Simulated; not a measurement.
# CaPd: the cost of one run

Method: DFT PBE, scalar-relativistic, plane waves, PAW.

## 1. Starting point

It takes space group Pm-3m (No. 221, cubic). Conventional cell: a = 3.506 Å, b = 3.506 Å, c = 3.506 Å, α = 90.00°, β = 90.00°, γ = 90.00°. Ca (site symmetry m-3m) has 8 Pd at 3.04 Å as nearest neighbours. Around Pd (site symmetry m-3m) lie 8 Ca at 3.04 Å.

Coordinates:

```cif
data_structure
_symmetry_space_group_name_H-M 'Pm-3m'
_symmetry_Int_Tables_number 221
_cell_length_a 3.5057
_cell_length_b 3.5057
_cell_length_c 3.5057
_cell_angle_alpha 90.000
_cell_angle_beta 90.000
_cell_angle_gamma 90.000
_cell_volume 43.08
loop_
_atom_site_label
_atom_site_type_symbol
_atom_site_symmetry_multiplicity
_atom_site_Wyckoff_symbol
_atom_site_fract_x
_atom_site_fract_y
_atom_site_fract_z
_atom_site_occupancy
Ca1 Ca 1 a 0.00000 0.00000 0.00000 1
Pd1 Pd 1 b 0.50000 0.50000 0.50000 1
```

The structure comes from the Materials Project (structure only).

## 2. A distortion that keeps the symmetry

The change: strain xx, yy, zz, yz, xz, xy = +2.0, +2.0, +2.0, +0.0, +0.0, +0.0 %.

input.yaml

```yaml
crystal:
  lattice:
    - [3.574747484, 0.0, 0.0]
    - [0.0, 3.574747484, 0.0]
    - [0.0, 0.0, 3.574747484]
  atoms:
    - { symbol: Ca, position: [0.0, 0.0, 0.0] }
    - { symbol: Pd, position: [0.5, 0.5, 0.5] }
basis:
  ecutwfc: 420
kpoints:
  mp_grid: { grid: [12, 12, 12] }
hamiltonian:
  xc: pbe
scf:
  occupations: { method: gaussian, width: 0.1 }
output:
  forces: true
  stress: true
  eigenvalues: true
```

Started as:

```bash
> dft run input.yaml --threads 1 --pin off --max-ram 1331MiB --backend cpu --events-out ev --progress --plain --runs-dir out
```

What time and memory should one allow on 1 thread of an x86-64 CPU, shared host?

About 1.8 s, with a peak of 0.4 GiB.
